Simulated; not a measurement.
**Shell filling in a parabolic well with ω = 0.338 hartree*, N = 32 to 41**

Aim: add electrons one at a time to a parabolic well with ω = 0.338 hartree*, try the lowest free levels for each, keep the configuration of least energy, and see where shells close.

Program: a radial solver, version 2. Model: non-relativistic spin-polarised Kohn-Sham, exchange-only LDA, spherically averaged shells. All values are calculated.

## Step 1: The model

```
well                     : a parabolic well with ω = 0.338 hartree*
functional               : exchange-only LDA
levels                   : named by radial order: 1s, 1p, 1d, 2s, 1f and so on
units                    : effective atomic units, hartree* and bohr*
configuration carried in : 1s2 1p6 1d10 2s2 1f(up 7, down 4) (N = 31, energy 135.270606)
```

## Step 2: N = 32

Candidate: add 1f down. Settings:

```ini
kind = parabolic
xc = LDAX
omega = 0.338  # hartree
z = 0  # e
electrons = 32
background = 0  # e
configuration = 1s2 1p6 1d10 2s2 1f(up 7, down 5)
```

Run with:

```sh
> python run_model.py task.json out
```

task.json names the series; the program runs every candidate in turn, and a move starts from the lowest state found so far. In the records, mag is the spin moment and err the last SCF error; their hartree and bohr are effective units.

Main fields of the result record, rounded:

```text
{
  "status": "converged",
  "energy_total [hartree]": 142.553336,
  "energy_kinetic [hartree]": 7.704802,
  "energy_external [hartree]": 50.08605,
  "energy_hartree [hartree]": 91.26803,
  "energy_xc [hartree]": -6.505547,
  "energy_background [hartree]": 0.0,
  "orbitals [level, occupation, hartree, mean radius in bohr]": [
    ["1s up", 1, 7.01814, 3.7297],
    ["1p up", 3, 7.11083, 4.60561],
    ["1d up", 5, 7.2186, 5.15181],
    ["2s up", 1, 7.24822, 4.21984],
    ["1f up", 7, 7.34234, 5.54909],
    ["1s down", 1, 7.02402, 3.654],
    ["1p down", 3, 7.12045, 4.56484],
    ["1d down", 5, 7.23013, 5.13415],
    ["2s down", 1, 7.25496, 4.26007],
    ["1f down", 5, 7.35473, 5.5443]
  ],
  "r2_mean [bohr^2]": 27.40081,
  "mag [bohr magneton]": 2,
  "err": 1.4e-09
}
```

Candidate: add 2p up. Changed: configuration = 1s2 1p6 1d10 2s2 1f(up 7, down 4) 2p(up 1, down 0).

Result:

```text
{
  "status": "converged",
  "energy_total [hartree]": 142.597592,
  "energy_kinetic [hartree]": 7.729127,
  "energy_external [hartree]": 50.10891,
  "energy_hartree [hartree]": 91.25907,
  "energy_xc [hartree]": -6.499509,
  "energy_background [hartree]": 0.0,
  "orbitals [level, occupation, hartree, mean radius in bohr]": [
    ["1s up", 1, 7.01798, 3.82011],
    ["1p up", 3, 7.1065, 4.64259],
    ["1d up", 5, 7.21258, 5.16926],
    ["2s up", 1, 7.24952, 4.20462],
    ["1f up", 7, 7.33549, 5.55726],
    ["2p up", 1, 7.39961, 4.62462],
    ["1s down", 1, 7.0386, 3.81282],
    ["1p down", 3, 7.12746, 4.63251],
    ["1d down", 5, 7.23401, 5.15813],
    ["2s down", 1, 7.27133, 4.19378],
    ["1f down", 4, 7.35746, 5.55034]
  ],
  "r2_mean [bohr^2]": 27.41331,
  "mag [bohr magneton]": 4,
  "err": 5.4e-10
}
```

Candidate: add 2p down. Changed: configuration = 1s2 1p6 1d10 2s2 1f(up 7, down 4) 2p(up 0, down 1).

Result:

```text
{
  "status": "converged",
  "energy_total [hartree]": 142.607389,
  "energy_kinetic [hartree]": 7.731141,
  "energy_external [hartree]": 50.11284,
  "energy_hartree [hartree]": 91.2549,
  "energy_xc [hartree]": -6.491498,
  "energy_background [hartree]": 0.0,
  "orbitals [level, occupation, hartree, mean radius in bohr]": [
    ["1s up", 1, 7.02808, 3.92367],
    ["1p up", 3, 7.11203, 4.687],
    ["1d up", 5, 7.21611, 5.18119],
    ["2s up", 1, 7.26165, 4.13885],
    ["1f up", 7, 7.33845, 5.55595],
    ["1s down", 1, 7.02725, 3.70929],
    ["1p down", 3, 7.12101, 4.58429],
    ["1d down", 5, 7.22978, 5.14503],
    ["2s down", 1, 7.25931, 4.26538],
    ["1f down", 4, 7.35385, 5.552],
    ["2p down", 1, 7.40908, 4.64527]
  ],
  "r2_mean [bohr^2]": 27.41547,
  "mag [bohr magneton]": 2,
  "err": 8.1e-10
}
```

Candidate: move 1f up to 1f down. Changed: configuration = 1s2 1p6 1d10 2s2 1f(up 6, down 6).

Result:

```text
{
  "status": "converged",
  "energy_total [hartree]": 142.559524,
  "energy_kinetic [hartree]": 7.704114,
  "energy_external [hartree]": 50.08788,
  "energy_hartree [hartree]": 91.26649,
  "energy_xc [hartree]": -6.498957,
  "energy_background [hartree]": 0.0,
  "orbitals [level, occupation, hartree, mean radius in bohr]": [
    ["1s up", 1, 7.02098, 3.69214],
    ["1p up", 3, 7.11549, 4.58576],
    ["1d up", 5, 7.22419, 5.14329],
    ["2s up", 1, 7.25138, 4.2397],
    ["1f up", 6, 7.34834, 5.54681],
    ["1s down", 1, 7.02098, 3.69214],
    ["1p down", 3, 7.11549, 4.58576],
    ["1d down", 5, 7.22419, 5.14329],
    ["2s down", 1, 7.25138, 4.2397],
    ["1f down", 6, 7.34834, 5.54681]
  ],
  "r2_mean [bohr^2]": 27.40181,
  "mag [bohr magneton]": 0,
  "err": 1.1e-09
}
```

| candidate | configuration | above the lowest (hartree*) |
| --- | --- | --- |
| add 1f down | 1s2 1p6 1d10 2s2 1f(up 7, down 5) | lowest |
| add 2p up | 1s2 1p6 1d10 2s2 1f(up 7, down 4) 2p(up 1, down 0) | 0.0443 |
| add 2p down | 1s2 1p6 1d10 2s2 1f(up 7, down 4) 2p(up 0, down 1) | 0.0541 |
| move 1f up to 1f down | 1s2 1p6 1d10 2s2 1f(up 6, down 6) | 0.00619 |

Lowest: 1s2 1p6 1d10 2s2 1f(up 7, down 5).

From the same record, its empty bound levels (hartree) and its density (bohr, e/bohr³):

```text
empty: [["2p up", 7.4013], ["1g up", 7.4814], ["2d up", 7.5661], ["2p down", 7.4078], ["1g down", 7.4941], ["2d down", 7.5733]]
r: [0.2094, 0.7355, 1.262, 1.788, 2.314, 2.84, 3.366, 3.892, 4.419, 4.945, 5.471, 5.997, 6.523, 7.049, 7.575, 8.102, 8.628, 9.154, 9.68, 10.21]
n: [0.03477, 0.03255, 0.02876, 0.02498, 0.0228, 0.02307, 0.02547, 0.02861, 0.03059, 0.02972, 0.02535, 0.01843, 0.0111, 0.005414, 0.002108, 0.0006489, 0.0001577, 3.043e-05, 4.648e-06, 5.527e-07]
```

## Step 3: Electron number 33

Candidate: add 1f down. Settings:

```ini
kind = parabolic
xc = LDAX
omega = 0.338  # hartree
z = 0  # e
electrons = 33
background = 0  # e
configuration = 1s2 1p6 1d10 2s2 1f(up 7, down 6)
```

Main fields of the result record, rounded:

```text
{
  "status": "converged",
  "energy_total [hartree]": 149.979756,
  "energy_kinetic [hartree]": 7.920251,
  "energy_external [hartree]": 52.63334,
  "energy_hartree [hartree]": 96.14145,
  "energy_xc [hartree]": -6.715276,
  "energy_background [hartree]": 0.0,
  "orbitals [level, occupation, hartree, mean radius in bohr]": [
    ["1s up", 1, 7.16928, 3.71251],
    ["1p up", 3, 7.26272, 4.6214],
    ["1d up", 5, 7.36974, 5.18376],
    ["2s up", 1, 7.39548, 4.26969],
    ["1f up", 7, 7.49196, 5.58844],
    ["1s down", 1, 7.17209, 3.67481],
    ["1p down", 3, 7.26738, 4.60106],
    ["1d down", 5, 7.37533, 5.17507],
    ["2s down", 1, 7.39878, 4.29],
    ["1f down", 6, 7.49796, 5.58615]
  ],
  "r2_mean [bohr^2]": 27.92181,
  "mag [bohr magneton]": 1,
  "err": 6.1e-10
}
```

Candidate: add 2p up. Changed: configuration = 1s2 1p6 1d10 2s2 1f(up 7, down 5) 2p(up 1, down 0).

Result:

```text
{
  "status": "converged",
  "energy_total [hartree]": 150.026587,
  "energy_kinetic [hartree]": 7.944667,
  "energy_external [hartree]": 52.65708,
  "energy_hartree [hartree]": 96.1292,
  "energy_xc [hartree]": -6.704365,
  "energy_background [hartree]": 0.0,
  "orbitals [level, occupation, hartree, mean radius in bohr]": [
    ["1s up", 1, 7.16928, 3.80478],
    ["1p up", 3, 7.25845, 4.65927],
    ["1d up", 5, 7.36376, 5.20142],
    ["2s up", 1, 7.39663, 4.25272],
    ["1f up", 7, 7.48515, 5.59657],
    ["2p up", 1, 7.54525, 4.65259],
    ["1s down", 1, 7.18636, 3.83808],
    ["1p down", 3, 7.27404, 4.67001],
    ["1d down", 5, 7.37888, 5.19922],
    ["2s down", 1, 7.41483, 4.2207],
    ["1f down", 5, 7.50038, 5.59212]
  ],
  "r2_mean [bohr^2]": 27.93441,
  "mag [bohr magneton]": 3,
  "err": 1.5e-09
}
```

Candidate: add 2p down. Changed: configuration = 1s2 1p6 1d10 2s2 1f(up 7, down 5) 2p(up 0, down 1).

Result:

```text
{
  "status": "converged",
  "energy_total [hartree]": 150.032898,
  "energy_kinetic [hartree]": 7.946004,
  "energy_external [hartree]": 52.65963,
  "energy_hartree [hartree]": 96.12651,
  "energy_xc [hartree]": -6.69925,
  "energy_background [hartree]": 0.0,
  "orbitals [level, occupation, hartree, mean radius in bohr]": [
    ["1s up", 1, 7.17964, 3.91186],
    ["1p up", 3, 7.26408, 4.70611],
    ["1d up", 5, 7.36732, 5.21424],
    ["2s up", 1, 7.40855, 4.18343],
    ["1f up", 7, 7.48811, 5.59559],
    ["1s down", 1, 7.17519, 3.73119],
    ["1p down", 3, 7.26782, 4.62054],
    ["1d down", 5, 7.37488, 5.18552],
    ["2s down", 1, 7.403, 4.29358],
    ["1f down", 5, 7.49702, 5.59324],
    ["2p down", 1, 7.55137, 4.66662]
  ],
  "r2_mean [bohr^2]": 27.93576,
  "mag [bohr magneton]": 1,
  "err": 1e-09
}
```

| candidate | configuration | above the lowest (hartree*) |
| --- | --- | --- |
| add 1f down | 1s2 1p6 1d10 2s2 1f(up 7, down 6) | lowest |
| add 2p up | 1s2 1p6 1d10 2s2 1f(up 7, down 5) 2p(up 1, down 0) | 0.0468 |
| add 2p down | 1s2 1p6 1d10 2s2 1f(up 7, down 5) 2p(up 0, down 1) | 0.0531 |

Lowest: 1s2 1p6 1d10 2s2 1f(up 7, down 6).

## Step 4: 34 electrons

Candidate: add 1f down. Settings:

```ini
kind = parabolic
xc = LDAX
omega = 0.338  # hartree
z = 0  # e
electrons = 34
background = 0  # e
configuration = 1s2 1p6 1d10 2s2 1f14
```

Main fields of the result record, rounded:

```text
{
  "status": "converged",
  "energy_total [hartree]": 157.548951,
  "energy_kinetic [hartree]": 8.130981,
  "energy_external [hartree]": 55.22664,
  "energy_hartree [hartree]": 101.1201,
  "energy_xc [hartree]": -6.928731,
  "energy_background [hartree]": 0.0,
  "orbitals [level, occupation, hartree, mean radius in bohr]": [
    ["1s up", 1, 7.31897, 3.69405],
    ["1p up", 3, 7.41321, 4.63612],
    ["1d up", 5, 7.51952, 5.21511],
    ["2s up", 1, 7.54158, 4.32031],
    ["1f up", 7, 7.64027, 5.62734],
    ["1s down", 1, 7.31897, 3.69405],
    ["1p down", 3, 7.41321, 4.63612],
    ["1d down", 5, 7.51952, 5.21511],
    ["2s down", 1, 7.54158, 4.32031],
    ["1f down", 7, 7.64027, 5.62734]
  ],
  "r2_mean [bohr^2]": 28.43586,
  "mag [bohr magneton]": 0,
  "err": 9.2e-10,
  "alpha [bohr^3]": 297.6086
}
```

Candidate: add 2p up. Changed: configuration = 1s2 1p6 1d10 2s2 1f(up 7, down 6) 2p(up 1, down 0).

Result:

```text
{
  "status": "converged",
  "energy_total [hartree]": 157.598064,
  "energy_kinetic [hartree]": 8.155464,
  "energy_external [hartree]": 55.25118,
  "energy_hartree [hartree]": 101.1047,
  "energy_xc [hartree]": -6.913315,
  "energy_background [hartree]": 0.0,
  "orbitals [level, occupation, hartree, mean radius in bohr]": [
    ["1s up", 1, 7.31912, 3.78808],
    ["1p up", 3, 7.409, 4.67492],
    ["1d up", 5, 7.51359, 5.23301],
    ["2s up", 1, 7.54258, 4.30172],
    ["1f up", 7, 7.63351, 5.63545],
    ["2p up", 1, 7.68971, 4.68088],
    ["1s down", 1, 7.33296, 3.86152],
    ["1p down", 3, 7.41955, 4.70621],
    ["1d down", 5, 7.52278, 5.23933],
    ["2s down", 1, 7.55734, 4.24808],
    ["1f down", 6, 7.64242, 5.63316]
  ],
  "r2_mean [bohr^2]": 28.44849,
  "mag [bohr magneton]": 2,
  "err": 4.5e-10
}
```

Candidate: add 2p down. Changed: configuration = 1s2 1p6 1d10 2s2 1f(up 7, down 6) 2p(up 0, down 1).

Result:

```text
{
  "status": "converged",
  "energy_total [hartree]": 157.601119,
  "energy_kinetic [hartree]": 8.15613,
  "energy_external [hartree]": 55.25242,
  "energy_hartree [hartree]": 101.1034,
  "energy_xc [hartree]": -6.91086,
  "energy_background [hartree]": 0.0,
  "orbitals [level, occupation, hartree, mean radius in bohr]": [
    ["1s up", 1, 7.32974, 3.89839],
    ["1p up", 3, 7.41473, 4.72419],
    ["1d up", 5, 7.51718, 5.24671],
    ["2s up", 1, 7.55428, 4.22912],
    ["1f up", 7, 7.63648, 5.63479],
    ["1s down", 1, 7.32195, 3.7514],
    ["1p down", 3, 7.41354, 4.65557],
    ["1d down", 5, 7.51899, 5.22515],
    ["2s down", 1, 7.5457, 4.32232],
    ["1f down", 6, 7.63927, 5.63386],
    ["2p down", 1, 7.69267, 4.68805]
  ],
  "r2_mean [bohr^2]": 28.44913,
  "mag [bohr magneton]": 0,
  "err": 1.8e-09
}
```

| candidate | configuration | above the lowest (hartree*) |
| --- | --- | --- |
| add 1f down | 1s2 1p6 1d10 2s2 1f14 | lowest |
| add 2p up | 1s2 1p6 1d10 2s2 1f(up 7, down 6) 2p(up 1, down 0) | 0.0491 |
| add 2p down | 1s2 1p6 1d10 2s2 1f(up 7, down 6) 2p(up 0, down 1) | 0.0522 |

Lowest: 1s2 1p6 1d10 2s2 1f14.

## Step 5: Electron number 35

Candidate: add 2p up. Settings:

```ini
kind = parabolic
xc = LDAX
omega = 0.338  # hartree
z = 0  # e
electrons = 35
background = 0  # e
configuration = 1s2 1p6 1d10 2s2 1f14 2p(up 1, down 0)
```

Main fields of the result record, rounded:

```text
{
  "status": "converged",
  "energy_total [hartree]": 165.31114,
  "energy_kinetic [hartree]": 8.361728,
  "energy_external [hartree]": 57.89096,
  "energy_hartree [hartree]": 106.1844,
  "energy_xc [hartree]": -7.125987,
  "energy_background [hartree]": 0.0,
  "orbitals [level, occupation, hartree, mean radius in bohr]": [
    ["1s up", 1, 7.46754, 3.77004],
    ["1p up", 3, 7.55819, 4.68951],
    ["1d up", 5, 7.66211, 5.26402],
    ["2s up", 1, 7.68739, 4.35155],
    ["1f up", 7, 7.78062, 5.67391],
    ["2p up", 1, 7.833, 4.70953],
    ["1s down", 1, 7.47841, 3.8833],
    ["1p down", 3, 7.56401, 4.74123],
    ["1d down", 5, 7.66571, 5.27859],
    ["2s down", 1, 7.69887, 4.2759],
    ["1f down", 7, 7.78358, 5.67354]
  ],
  "r2_mean [bohr^2]": 28.95605,
  "mag [bohr magneton]": 1,
  "err": 7.3e-10
}
```

Candidate: add 1g up. Changed: configuration = 1s2 1p6 1d10 2s2 1f14 1g(up 1, down 0).

Result:

```text
{
  "status": "converged",
  "energy_total [hartree]": 165.39332,
  "energy_kinetic [hartree]": 8.456743,
  "energy_external [hartree]": 57.95002,
  "energy_hartree [hartree]": 106.1258,
  "energy_xc [hartree]": -7.139226,
  "energy_background [hartree]": 0.0,
  "orbitals [level, occupation, hartree, mean radius in bohr]": [
    ["1s up", 1, 7.46249, 3.70792],
    ["1p up", 3, 7.55596, 4.66855],
    ["1d up", 5, 7.66079, 5.25384],
    ["2s up", 1, 7.6812, 4.3526],
    ["1f up", 7, 7.77976, 5.66767],
    ["1g up", 1, 7.91309, 5.99292],
    ["1s down", 1, 7.46362, 3.66504],
    ["1p down", 3, 7.55924, 4.63512],
    ["1d down", 5, 7.66558, 5.23261],
    ["2s down", 1, 7.68452, 4.36986],
    ["1f down", 7, 7.78552, 5.65507]
  ],
  "r2_mean [bohr^2]": 28.98559,
  "mag [bohr magneton]": 1,
  "err": 1.9e-09
}
```

| candidate | configuration | above the lowest (hartree*) |
| --- | --- | --- |
| add 2p up | 1s2 1p6 1d10 2s2 1f14 2p(up 1, down 0) | lowest |
| add 1g up | 1s2 1p6 1d10 2s2 1f14 1g(up 1, down 0) | 0.0822 |

The series goes on from 1s2 1p6 1d10 2s2 1f14 2p(up 1, down 0).

## Step 6: Electron number 36

Candidate: add 2p up. Settings:

```ini
kind = parabolic
xc = LDAX
omega = 0.338  # hartree
z = 0  # e
electrons = 36
background = 0  # e
configuration = 1s2 1p6 1d10 2s2 1f14 2p(up 2, down 0)
```

Main fields of the result record, rounded:

```text
{
  "status": "converged",
  "energy_total [hartree]": 173.214929,
  "energy_kinetic [hartree]": 8.590219,
  "energy_external [hartree]": 60.60172,
  "energy_hartree [hartree]": 111.3541,
  "energy_xc [hartree]": -7.331105,
  "energy_background [hartree]": 0.0,
  "orbitals [level, occupation, hartree, mean radius in bohr]": [
    ["1s up", 1, 7.61557, 3.85703],
    ["1p up", 3, 7.70232, 4.74817],
    ["1d up", 5, 7.8037, 5.31423],
    ["2s up", 1, 7.83288, 4.37492],
    ["1f up", 7, 7.91998, 5.72029],
    ["2p up", 2, 7.97453, 4.73956],
    ["1s down", 1, 7.63495, 4.06739],
    ["1p down", 3, 7.71306, 4.84102],
    ["1d down", 5, 7.8106, 5.34046],
    ["2s down", 1, 7.85524, 4.23909],
    ["1f down", 7, 7.92574, 5.71931]
  ],
  "r2_mean [bohr^2]": 29.46992,
  "mag [bohr magneton]": 2,
  "err": 1.1e-09
}
```

Candidate: add 2p down. Changed: configuration = 1s2 1p6 1d10 2s2 1f14 2p(up 1, down 1).

Result:

```text
{
  "status": "converged",
  "energy_total [hartree]": 173.226355,
  "energy_kinetic [hartree]": 8.58588,
  "energy_external [hartree]": 60.60408,
  "energy_hartree [hartree]": 111.3536,
  "energy_xc [hartree]": -7.31717,
  "energy_background [hartree]": 0.0,
  "orbitals [level, occupation, hartree, mean radius in bohr]": [
    ["1s up", 1, 7.625, 3.95538],
    ["1p up", 3, 7.70757, 4.7939],
    ["1d up", 5, 7.80705, 5.32764],
    ["2s up", 1, 7.84299, 4.30864],
    ["1f up", 7, 7.92274, 5.72031],
    ["2p up", 1, 7.98529, 4.74267],
    ["1s down", 1, 7.625, 3.95538],
    ["1p down", 3, 7.70757, 4.7939],
    ["1d down", 5, 7.80705, 5.32764],
    ["2s down", 1, 7.84299, 4.30864],
    ["1f down", 7, 7.92274, 5.72031],
    ["2p down", 1, 7.98529, 4.74267]
  ],
  "r2_mean [bohr^2]": 29.47107,
  "mag [bohr magneton]": 0,
  "err": 7.9e-11
}
```

Candidate: add 1g up. Changed: configuration = 1s2 1p6 1d10 2s2 1f14 2p(up 1, down 0) 1g(up 1, down 0).

Result:

```text
{
  "status": "converged",
  "energy_total [hartree]": 173.293252,
  "energy_kinetic [hartree]": 8.680918,
  "energy_external [hartree]": 60.65806,
  "energy_hartree [hartree]": 111.2925,
  "energy_xc [hartree]": -7.338267,
  "energy_background [hartree]": 0.0,
  "orbitals [level, occupation, hartree, mean radius in bohr]": [
    ["1s up", 1, 7.60986, 3.78274],
    ["1p up", 3, 7.69984, 4.72035],
    ["1d up", 5, 7.80239, 5.3013],
    ["2s up", 1, 7.82597, 4.38313],
    ["1f up", 7, 7.91924, 5.71296],
    ["2p up", 1, 7.97028, 4.73017],
    ["1g up", 1, 8.05045, 6.03629],
    ["1s down", 1, 7.62228, 3.8559],
    ["1p down", 3, 7.70904, 4.7429],
    ["1d down", 5, 7.81067, 5.29713],
    ["2s down", 1, 7.84035, 4.32361],
    ["1f down", 7, 7.92771, 5.70148]
  ],
  "r2_mean [bohr^2]": 29.49732,
  "mag [bohr magneton]": 2,
  "err": 1e-09
}
```

Candidate: move 2p up to 2p down: the same state as a run above.

| candidate | configuration | above the lowest (hartree*) |
| --- | --- | --- |
| add 2p up | 1s2 1p6 1d10 2s2 1f14 2p(up 2, down 0) | lowest |
| add 2p down | 1s2 1p6 1d10 2s2 1f14 2p(up 1, down 1) | 0.0114 |
| add 1g up | 1s2 1p6 1d10 2s2 1f14 2p(up 1, down 0) 1g(up 1, down 0) | 0.0783 |
| move 2p up to 2p down | 1s2 1p6 1d10 2s2 1f14 2p(up 1, down 1) | 0.0114 |

The series goes on from 1s2 1p6 1d10 2s2 1f14 2p(up 2, down 0).

From the same record, its empty bound levels (hartree) and its density (bohr, e/bohr³):

```text
empty: [["1g up", 8.0509], ["2d up", 8.1316], ["3s up", 8.162], ["2p down", 7.9974], ["1g down", 8.0567], ["2d down", 8.149], ["3s down", 8.1778]]
r: [0.2171, 0.7628, 1.308, 1.854, 2.4, 2.945, 3.491, 4.037, 4.582, 5.128, 5.674, 6.219, 6.765, 7.311, 7.856, 8.402, 8.947, 9.493, 10.04, 10.58]
n: [0.02917, 0.02902, 0.02846, 0.0273, 0.0259, 0.02512, 0.02577, 0.02767, 0.02947, 0.02922, 0.02558, 0.01898, 0.01152, 0.005566, 0.002108, 0.0006187, 0.0001408, 2.48e-05, 3.367e-06, 3.686e-07]
```

(Continued in part 2 of 2.)
